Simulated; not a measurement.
**A two-dimensional sheet of C of the honeycomb type: a line through a two-coordinate scan**

One line of a two-coordinate grid on a two-dimensional sheet of C of the honeycomb type (2 atoms in the cell): buckling: height of C1 above C2 is varied, at lattice constant a of the sheet (both vectors scaled alike) = 2.410 Å.

Computed with an electronic-structure code (DFT PBE, scalar-relativistic, plane waves, PAW, unless a step's input says otherwise).

29 further runs of the same task are left out: 29 set aside as unsound or not needed.

### 1 The structure to begin with

Symmetry: P6/mmm, No. 191, hexagonal system. The conventional cell has a = 2.410 Å, b = 2.410 Å, c = 28.000 Å, α = 90.00°, β = 90.00°, γ = 120.00°. C (site symmetry -6m2) has 3 C at 1.39 Å as nearest neighbours.

Coordinates:

```cif
data_structure
_symmetry_space_group_name_H-M 'P 1'
_symmetry_Int_Tables_number 1
_cell_length_a 2.4100
_cell_length_b 2.4100
_cell_length_c 28.0000
_cell_angle_alpha 90.000
_cell_angle_beta 90.000
_cell_angle_gamma 120.000
_cell_volume 140.84
loop_
_atom_site_label
_atom_site_type_symbol
_atom_site_fract_x
_atom_site_fract_y
_atom_site_fract_z
_atom_site_occupancy
C1 C 0.33333 0.66667 0.50000 1
C2 C 0.66667 0.33333 0.50000 1
```

This is the geometry of the first run shown, built on a cell relaxed beforehand with the same method.

### 2 What is varied

Atoms count from 1 in the order of the input.

The lattice constant and the buckling of a sheet are varied, nothing relaxed.

The axes are (1) lattice constant a of the sheet (both vectors scaled alike): 8 values from 2.220 to 2.664 Å; (2) buckling: height of C1 above C2: 8 values from 0.000 to 1.000 Å.

Nothing else is relaxed. Points are written as (first, second).

### 3 The run at (2.410 Å, 0.000 Å)

Along c the cell is not periodic, so the sheet has no images above or below.

File input.yaml:

```yaml
crystal:
  lattice:
    - [2.41, 0.0, 0.0]
    - [-1.205, 2.0871212231, 0.0]
    - [0.0, 0.0, 28.0]
  atoms:
    - { symbol: C, position: [0.3333333333, 0.6666666667, 0.5] }
    - { symbol: C, position: [0.6666666667, 0.3333333333, 0.5] }
  periodic: [true, true, false]
basis:
  ecutwfc: 420
kpoints:
  mp_grid: { grid: [21, 21, 1] }
hamiltonian:
  xc: pbe
scf:
  occupations: { method: gaussian, width: 0.1 }
output:
  forces: true
  stress: true
  eigenvalues: true
```

Command:

```bash
> dft run input.yaml --threads 1 --pin off --max-ram 3072MiB --backend cpu --events-out ev --progress --plain --runs-dir out
```

Standard output, shortened:

```text
Warning: RAYON_NUM_THREADS=1 ignored (pool sized by the plan → 1); use --threads N
[...]
Pseudopotentials: kind: paw
Pseudopotential: C, paw, valence charge 4, recommended cutoff 420 eV (normal), C.paw
Functional definition: PBE
[...]
Crystal: 2 atoms, lattice volume = 140.839 Å³
Basis set: ecut = 420 eV, 2655 PW (Γ), exchange–correlation on 36×36×384 points (8 copies of the dense FFT grid, shifted against one another)
Bands: 8, of which v1, the nominal top of the filled ones, is band 4 counted from 1 (3 counted from 0)
Symmetry: 24 space group operations
Space group: P6/mmm (ITA 191), of the structure as read, at distance tolerance 5.2e-5 Å
k-points: 48 of 441
[...]
SCF iter   1: F=—  HF=-501.807611 eV  |F-HF|=—  |Δ(HF+E_count)|=         —  Δρ=1.06e-3  dr2=1.54e-3  ethr=1.77e-3  ⟨swp⟩=8.4  Hψ=3738  notcnv=0
[...]
SCF iter   6: F=-501.808638 eV  HF=-501.808638 eV  |F-HF|=3.01e-11  |Δ(HF+E_count)|=   6.65e-9  Δρ=6.56e-8  dr2=5.40e-12  ethr=2.36e-12  ⟨swp⟩=7.9  Hψ=2710  notcnv=0
[...]
SCF converged after 6 iterations
Free energy (F): -501.808638 eV
[...]
E sigma→0 (E₀):  -501.808383 eV
Entropy (-TS):   -0.000512 eV (-0.256 meV/atom)
Fermi energy:    -4.040428 eV
[...]
--- Forces (eV/Å), atoms counted from 1 ---
  atom   1  C      0.00000000    -0.00000000     0.00000000
  atom   2  C      0.00000000     0.00000000     0.00000000
[...]
--- 2D stress c σ (N/m, compression-positive) ---
       10.633681       0.000000       0.000000
       -0.000000      10.633681       0.000000
        0.000000       0.000000       0.000000
  P = ½ c Tr σ = 10.6337 N/m
--- Band table (eV; the first three rows and the last of 48) ---
  k-point 0: bands = ["-24.1229", "-12.1372", "-7.0560", "-7.0560", "-0.9970 (-0.9970°)", "-0.2198 (-0.2252°)", "0.2963", "0.4569"]
[...]
  ° read free of the cell's end (the report's vacuum.weakly_bound_levels)
```

Run time: 4 s. Hardware: 1 thread of Intel Xeon Platinum 8259CL at 2.50GHz (Skylake/Cascade Lake), shared host; peak memory 0.43 GiB.

This gives work function 4.04 eV.

### 4 The run at (2.410 Å, 0.143 Å)

Edit input.yaml of step 3 so:

```diff
@@ -6,4 +6,4 @@
   atoms:
-    - { symbol: C, position: [0.3333333333, 0.6666666667, 0.5] }
-    - { symbol: C, position: [0.6666666667, 0.3333333333, 0.5] }
+    - { symbol: C, position: [0.3333333333, 0.6666666667, 0.5025535714] }
+    - { symbol: C, position: [0.6666666667, 0.3333333333, 0.4974464286] }
   periodic: [true, true, false]
```

Command:

```bash
> dft run input.yaml --threads 1 --pin off --max-ram 3072MiB --backend cpu --events-out ev --progress --plain --runs-dir out
```

Standard output, shortened:

```text
[...]
SCF converged after 6 iterations
Free energy (F): -501.639087 eV
[...]
E sigma→0 (E₀):  -501.638831 eV
Entropy (-TS):   -0.000512 eV (-0.256 meV/atom)
Fermi energy:    -4.097463 eV
[...]
--- Forces (eV/Å), atoms counted from 1 ---
  atom   1  C      0.00000000    -0.00000000    -2.38041325
  atom   2  C     -0.00000000     0.00000000     2.38041325
[...]
--- 2D stress c σ (N/m, compression-positive) ---
       10.324422       0.000000       0.000000
        0.000000      10.324422       0.000000
        0.000000       0.000000       0.000000
  P = ½ c Tr σ = 10.3244 N/m
--- Band table (eV; the first three rows and the last of 48) ---
  k-point 0: bands = ["-24.0811", "-12.0980", "-6.8765", "-6.8765", "-1.1151 (-1.1151°)", "-0.2216 (-0.2269°)", "0.2847", "0.4584"]
[...]
  ° read free of the cell's end (the report's vacuum.weakly_bound_levels)
```

Run time: 4.1 s. Hardware: 1 thread of Intel Xeon Platinum 8259CL at 2.50GHz (Skylake/Cascade Lake), shared host; peak memory 0.43 GiB.

Read from this run: work function 4.10 eV.

### 5 Changed: xc_grid 3, preconditioner kerker

Edit input.yaml of step 4 so:

```diff
@@ -11,2 +11,3 @@
   ecutwfc: 420
+  xc_grid: 3
 kpoints:
@@ -17,5 +18,6 @@
   occupations: { method: gaussian, width: 0.1 }
+  mixing: { preconditioner: kerker }
 output:
   forces: true
+  eigenvalues: true
   stress: true
-  eigenvalues: true
```

Command:

```bash
> dft run input.yaml --threads 1 --pin off --max-ram 3072MiB --backend cpu --events-out ev --progress --plain --runs-dir out
```

Standard output, shortened:

```text
Warning: RAYON_NUM_THREADS=1 ignored (pool sized by the plan → 1); use --threads N
[...]
[... 3 set-up lines as earlier in the session ...]
[...]
Crystal: 2 atoms, lattice volume = 140.839 Å³
Basis set: ecut = 420 eV, 2655 PW (Γ), exchange–correlation on 54×54×576 points (27 copies of the dense FFT grid, shifted against one another)
Bands: 8, of which v1, the nominal top of the filled ones, is band 4 counted from 1 (3 counted from 0)
Symmetry: 12 space group operations
Space group: P-3m1 (ITA 164), of the structure as read, at distance tolerance 5.2e-5 Å
k-points: 48 of 441
[...]
SCF iter   1: F=—  HF=-501.637813 eV  |F-HF|=—  |Δ(HF+E_count)|=         —  Δρ=1.03e-3  dr2=1.56e-3  ethr=1.77e-3  ⟨swp⟩=8.5  Hψ=3805  notcnv=0  defer=1
[...]
SCF iter  14: F=-501.639098 eV  HF=-501.639098 eV  |F-HF|=1.71e-10  |Δ(HF+E_count)|=   2.57e-5  Δρ=4.26e-7  dr2=1.00e-9  ethr=9.19e-12  ⟨swp⟩=11.2  Hψ=3147  notcnv=0
[...]
SCF converged after 14 iterations
an eigenvalue changed by more than its tolerance at an iteration that met the thresholds in force, so the SCF went on 2 times, its first undamped step at iteration 13: the last check found none over its tolerance
Free energy (F): -501.639098 eV
[...]
E sigma→0 (E₀):  -501.638842 eV
Entropy (-TS):   -0.000512 eV (-0.256 meV/atom)
Fermi energy:    -4.097254 eV
[...]
--- Forces (eV/Å), atoms counted from 1 ---
  atom   1  C      0.00000000    -0.00000000    -2.38040650
  atom   2  C     -0.00000000     0.00000000     2.38040650
[...]
--- 2D stress c σ (N/m, compression-positive) ---
       10.324671       0.000000       0.000000
        0.000000      10.324671       0.000000
        0.000000       0.000000       0.000000
  P = ½ c Tr σ = 10.3247 N/m
--- Band table (eV; the first three rows and the last of 48) ---
  k-point 0: bands = ["-24.0809", "-12.0977", "-6.8763", "-6.8763", "-1.1149 (-1.1150°)", "-0.2216 (-0.2269°)", "0.2845", "0.4583"]
[...]
  ° read free of the cell's end (the report's vacuum.weakly_bound_levels)
```

Run time: 7 s. Hardware: 1 thread of Intel Xeon Platinum 8259CL at 2.50GHz (Skylake/Cascade Lake), shared host; peak memory 0.47 GiB.

```
    run     ending  energy change  gap (eV)  force (eV/Å)  cycles   time
 step 4  converged              0      0.00          2.38       6  4.1 s
variant  converged   0.0 meV/atom      0.00          2.38      14    7 s
```

Changing the numerical grids and mixing hardly moves the energy: 0.0 meV/atom. Cost: 14 SCF cycles against 6, 7 s against 4.1 s.

### 6 The run at (2.410 Å, 0.286 Å)

Edit input.yaml of step 4 so:

```diff
@@ -6,4 +6,4 @@
   atoms:
-    - { symbol: C, position: [0.3333333333, 0.6666666667, 0.5025535714] }
-    - { symbol: C, position: [0.6666666667, 0.3333333333, 0.4974464286] }
+    - { symbol: C, position: [0.3333333333, 0.6666666667, 0.5051071429] }
+    - { symbol: C, position: [0.6666666667, 0.3333333333, 0.4948928571] }
   periodic: [true, true, false]
```

Command:

```bash
> dft run input.yaml --threads 1 --pin off --max-ram 3072MiB --backend cpu --events-out ev --progress --plain --runs-dir out
```

Standard output, shortened:

```text
[...]
SCF converged after 6 iterations
Free energy (F): -501.123272 eV
[...]
E sigma→0 (E₀):  -501.123016 eV
Entropy (-TS):   -0.000512 eV (-0.256 meV/atom)
Fermi energy:    -4.250437 eV
[...]
--- Forces (eV/Å), atoms counted from 1 ---
  atom   1  C      0.00000000    -0.00000000    -4.85396640
  atom   2  C     -0.00000000     0.00000000     4.85396640
[...]
--- 2D stress c σ (N/m, compression-positive) ---
        9.685704       0.000000       0.000000
        0.000000       9.685704       0.000000
        0.000000       0.000000       0.000000
  P = ½ c Tr σ = 9.6857 N/m
--- Band table (eV; the first three rows and the last of 48) ---
  k-point 0: bands = ["-23.9394", "-11.9965", "-6.3510", "-6.3510", "-1.5186 (-1.5186°)", "-0.2252 (-0.2305°)", "0.2493", "0.4632"]
[...]
  ° read free of the cell's end (the report's vacuum.weakly_bound_levels)
```

Wall time 4.1 s (1 thread of Intel Xeon Platinum 8259CL at 2.50GHz (Skylake/Cascade Lake), shared host); peak memory 0.43 GiB.

From the log: work function 4.25 eV.

### 7 The run at (2.410 Å, 0.429 Å)

Edit input.yaml of step 6 so:

```diff
@@ -6,4 +6,4 @@
   atoms:
-    - { symbol: C, position: [0.3333333333, 0.6666666667, 0.5051071429] }
-    - { symbol: C, position: [0.6666666667, 0.3333333333, 0.4948928571] }
+    - { symbol: C, position: [0.3333333333, 0.6666666667, 0.5076607143] }
+    - { symbol: C, position: [0.6666666667, 0.3333333333, 0.4923392857] }
   periodic: [true, true, false]
```

Command:

```bash
> dft run input.yaml --threads 1 --pin off --max-ram 3072MiB --backend cpu --events-out ev --progress --plain --runs-dir out
```

Standard output, shortened:

```text
Warning: RAYON_NUM_THREADS=1 ignored (pool sized by the plan → 1); use --threads N
[...]
[... 3 set-up lines as earlier in the session ...]
[...]
Crystal: 2 atoms, lattice volume = 140.839 Å³
Basis set: ecut = 420 eV, 2655 PW (Γ), exchange–correlation on 36×36×384 points (8 copies of the dense FFT grid, shifted against one another)
Bands: 8, of which v1, the nominal top of the filled ones, is band 4 counted from 1 (3 counted from 0)
[... 2 set-up lines as earlier in the session ...]
k-points: 48 of 441
[...]
SCF iter   1: F=—  HF=-500.244497 eV  |F-HF|=—  |Δ(HF+E_count)|=         —  Δρ=2.07e-3  dr2=5.96e-3  ethr=1.77e-3  ⟨swp⟩=7.9  Hψ=3855  notcnv=0
[...]
SCF iter   6: F=-500.245428 eV  HF=-500.245428 eV  |F-HF|=2.35e-10  |Δ(HF+E_count)|=   2.93e-8  Δρ=1.15e-7  dr2=9.20e-12  ethr=1.92e-11  ⟨swp⟩=8.7  Hψ=2807  notcnv=0
[...]
SCF converged after 6 iterations
Free energy (F): -500.245428 eV
[...]
E sigma→0 (E₀):  -500.245173 eV
Entropy (-TS):   -0.000512 eV (-0.256 meV/atom)
Fermi energy:    -4.454165 eV
[...]
--- Forces (eV/Å), atoms counted from 1 ---
  atom   1  C      0.00000000    -0.00000000    -7.43706751
  atom   2  C      0.00000000     0.00000000     7.43706751
[...]
--- 2D stress c σ (N/m, compression-positive) ---
        9.429055       0.000000       0.000000
        0.000000       9.429055       0.000000
        0.000000       0.000000       0.000000
  P = ½ c Tr σ = 9.4291 N/m
--- Band table (eV; the first three rows and the last of 48) ---
  k-point 0: bands = ["-23.6551", "-11.8738", "-5.5161", "-5.5161", "-2.2693", "-0.2266 (-0.2320°)", "0.1945", "0.4721"]
[...]
  ° read free of the cell's end (the report's vacuum.weakly_bound_levels)
```

Run time: 3.9 s. Hardware: 1 thread of Intel Xeon Platinum 8259CL at 2.50GHz (Skylake/Cascade Lake), shared host; peak memory 0.43 GiB.

Read from this run: work function 4.45 eV.

### 8 Point (2.410 Å, 0.714 Å)

Edit input.yaml of step 7 so:

```diff
@@ -6,4 +6,4 @@
   atoms:
-    - { symbol: C, position: [0.3333333333, 0.6666666667, 0.5076607143] }
-    - { symbol: C, position: [0.6666666667, 0.3333333333, 0.4923392857] }
+    - { symbol: C, position: [0.3333333333, 0.6666666667, 0.51275] }
+    - { symbol: C, position: [0.6666666667, 0.3333333333, 0.48725] }
   periodic: [true, true, false]
```

Command:

```bash
> dft run input.yaml --threads 1 --pin off --max-ram 3072MiB --backend cpu --events-out ev --progress --plain --runs-dir out
```

Standard output, shortened:

```text
Warning: RAYON_NUM_THREADS=1 ignored (pool sized by the plan → 1); use --threads N
[...]
[... 3 set-up lines as earlier in the session ...]
[...]
Crystal: 2 atoms, lattice volume = 140.839 Å³
Basis set: ecut = 420 eV, 2655 PW (Γ), exchange–correlation on 36×36×384 points (8 copies of the dense FFT grid, shifted against one another)
Bands: 8, of which v1, the nominal top of the filled ones, is band 4 counted from 1 (3 counted from 0)
[... 2 set-up lines as earlier in the session ...]
k-points: 48 of 441
[...]
SCF iter   1: F=—  HF=-497.506612 eV  |F-HF|=—  |Δ(HF+E_count)|=         —  Δρ=3.98e-3  dr2=1.92e-2  ethr=1.77e-3  ⟨swp⟩=7.4  Hψ=3545  notcnv=0
[...]
SCF iter   6: F=-497.504615 eV  HF=-497.504614 eV  |F-HF|=7.50e-8  |Δ(HF+E_count)|=   2.14e-6  Δρ=2.03e-6  dr2=7.27e-9  ethr=1.15e-9  ⟨swp⟩=10.4  Hψ=3176  notcnv=0
[...]
SCF converged after 6 iterations
Free energy (F): -497.504615 eV
[...]
E sigma→0 (E₀):  -497.500852 eV
Entropy (-TS):   -0.007526 eV (-3.763 meV/atom)
Fermi energy:    -4.561119 eV
[...]
--- Forces (eV/Å), atoms counted from 1 ---
  atom   1  C     -0.00000000    -0.00000000   -10.61683958
  atom   2  C     -0.00000000     0.00000000    10.61683958
[...]
--- 2D stress c σ (N/m, compression-positive) ---
        9.921588       0.000000       0.000000
        0.000000       9.921588       0.000000
        0.000000       0.000000       0.000000
  P = ½ c Tr σ = 9.9216 N/m
--- Band table (eV; the first three rows and the last of 48) ---
  k-point 0: bands = ["-23.0189", "-11.9899", "-4.4073", "-3.7221", "-3.7221", "-0.2244 (-0.2302°)", "0.0794", "0.4973"]
[...]
  ° read free of the cell's end (the report's vacuum.weakly_bound_levels)
```

Wall time 3.9 s (1 thread of Intel Xeon Platinum 8259CL at 2.50GHz (Skylake/Cascade Lake), shared host); peak memory 0.42 GiB.

From the log: work function 4.56 eV.

### 9 Grid point (2.410 Å, 0.857 Å)

Edit input.yaml of step 8 so:

```diff
@@ -6,4 +6,4 @@
   atoms:
-    - { symbol: C, position: [0.3333333333, 0.6666666667, 0.51275] }
-    - { symbol: C, position: [0.6666666667, 0.3333333333, 0.48725] }
+    - { symbol: C, position: [0.3333333333, 0.6666666667, 0.5153035714] }
+    - { symbol: C, position: [0.6666666667, 0.3333333333, 0.4846964286] }
   periodic: [true, true, false]
```

Command:

```bash
> dft run input.yaml --threads 1 --pin off --max-ram 3072MiB --backend cpu --events-out ev --progress --plain --runs-dir out
```

Standard output, shortened:

```text
Warning: RAYON_NUM_THREADS=1 ignored (pool sized by the plan → 1); use --threads N
[...]
[... 3 set-up lines as earlier in the session ...]
[...]
Crystal: 2 atoms, lattice volume = 140.839 Å³
Basis set: ecut = 420 eV, 2655 PW (Γ), exchange–correlation on 36×36×384 points (8 copies of the dense FFT grid, shifted against one another)
Bands: 8, of which v1, the nominal top of the filled ones, is band 4 counted from 1 (3 counted from 0)
[... 2 set-up lines as earlier in the session ...]
k-points: 48 of 441
[...]
SCF iter   1: F=—  HF=-496.076340 eV  |F-HF|=—  |Δ(HF+E_count)|=         —  Δρ=2.99e-3  dr2=6.07e-3  ethr=1.77e-3  ⟨swp⟩=7.2  Hψ=3504  notcnv=0
[...]
SCF iter   6: F=-496.079286 eV  HF=-496.079286 eV  |F-HF|=3.09e-8  |Δ(HF+E_count)|=   9.83e-7  Δρ=3.39e-6  dr2=2.63e-8  ethr=1.25e-9  ⟨swp⟩=10.9  Hψ=3145  notcnv=0
[...]
SCF converged after 6 iterations
Free energy (F): -496.079286 eV
[...]
E sigma→0 (E₀):  -496.075324 eV
Entropy (-TS):   -0.007924 eV (-3.962 meV/atom)
Fermi energy:    -5.578598 eV
[...]
--- Forces (eV/Å), atoms counted from 1 ---
  atom   1  C      0.00000000    -0.00000000    -9.21980466
  atom   2  C     -0.00000000     0.00000000     9.21980466
[...]
--- 2D stress c σ (N/m, compression-positive) ---
        5.623488      -0.000000       0.000000
       -0.000000       5.623488       0.000000
        0.000000       0.000000       0.000000
  P = ½ c Tr σ = 5.6235 N/m
--- Band table (eV; the first three rows and the last of 48) ---
  k-point 0: bands = ["-23.4549", "-12.8534", "-5.9795", "-3.7129", "-3.7129", "-0.4421 (-0.4439°)", "-0.1305", "0.4715"]
[...]
  ° read free of the cell's end (the report's vacuum.weakly_bound_levels)
```

It took 3.6 s on 1 thread of Intel Xeon Platinum 8259CL at 2.50GHz (Skylake/Cascade Lake), shared host; peak memory 0.43 GiB.

This gives work function 5.58 eV.

### 10 Point (2.410 Å, 1.000 Å)

Edit input.yaml of step 9 so:

```diff
@@ -6,4 +6,4 @@
   atoms:
-    - { symbol: C, position: [0.3333333333, 0.6666666667, 0.5153035714] }
-    - { symbol: C, position: [0.6666666667, 0.3333333333, 0.4846964286] }
+    - { symbol: C, position: [0.3333333333, 0.6666666667, 0.5178571429] }
+    - { symbol: C, position: [0.6666666667, 0.3333333333, 0.4821428571] }
   periodic: [true, true, false]
```

Command:

```bash
> dft run input.yaml --threads 1 --pin off --max-ram 3072MiB --backend cpu --events-out ev --progress --plain --runs-dir out
```

Standard output, shortened:

```text
[...]
SCF converged after 6 iterations
Free energy (F): -494.908544 eV
[...]
E sigma→0 (E₀):  -494.904266 eV
Entropy (-TS):   -0.008555 eV (-4.278 meV/atom)
Fermi energy:    -6.329549 eV
[...]
--- Forces (eV/Å), atoms counted from 1 ---
  atom   1  C      0.00000000    -0.00000000    -7.31606857
  atom   2  C      0.00000000     0.00000000     7.31606857
[...]
--- 2D stress c σ (N/m, compression-positive) ---
        0.862763       0.000000       0.000000
        0.000000       0.862763       0.000000
        0.000000       0.000000       0.000000
  P = ½ c Tr σ = 0.8628 N/m
--- Band table (eV; the first three rows and the last of 48) ---
  k-point 0: bands = ["-23.6175", "-13.6394", "-7.2506", "-3.5466", "-3.5466", "-0.5113 (-0.5125°)", "-0.1938", "0.4619"]
[...]
  ° read free of the cell's end (the report's vacuum.weakly_bound_levels)
```

Wall time 3.3 s (1 thread of Intel Xeon Platinum 8259CL at 2.50GHz (Skylake/Cascade Lake), shared host); peak memory 0.43 GiB.

This gives work function 6.33 eV.

### 11 The line in numbers

```
buckling: height of C1 above C2 (Å)  step  energy (meV/atom)  slope (meV/atom per Å)  work function of the top face (eV)
                              0.000     3                  0                       0                                4.04
                              0.143     4                 85                    1190                                4.10
                              0.286     6                343                    2427                                4.25
                              0.429     7                782                    3719                                4.45
                              0.571     –               1401                    4960                                4.51
                              0.714     8               2152                    5308                                4.56
                              0.857     9               2865                    4610                                5.58
                              1.000    10               3450                    3658                                6.33
```

Energies count from the lowest point of the line. Rows without a step come from runs not printed here or follow by symmetry. Slopes come from the forces (and the stress, where the cell changes), not from differences of energies.

```
                                                               run       outcome
step 5, run with xc_grid 3, preconditioner kerker (against step 4)  0.0 meV/atom
```

What this shows: The highest point computed, at 1.000 Å, lies 3450 meV/atom above the lowest. This is one cut through a surface in two coordinates; the map's lowest point lies off it.
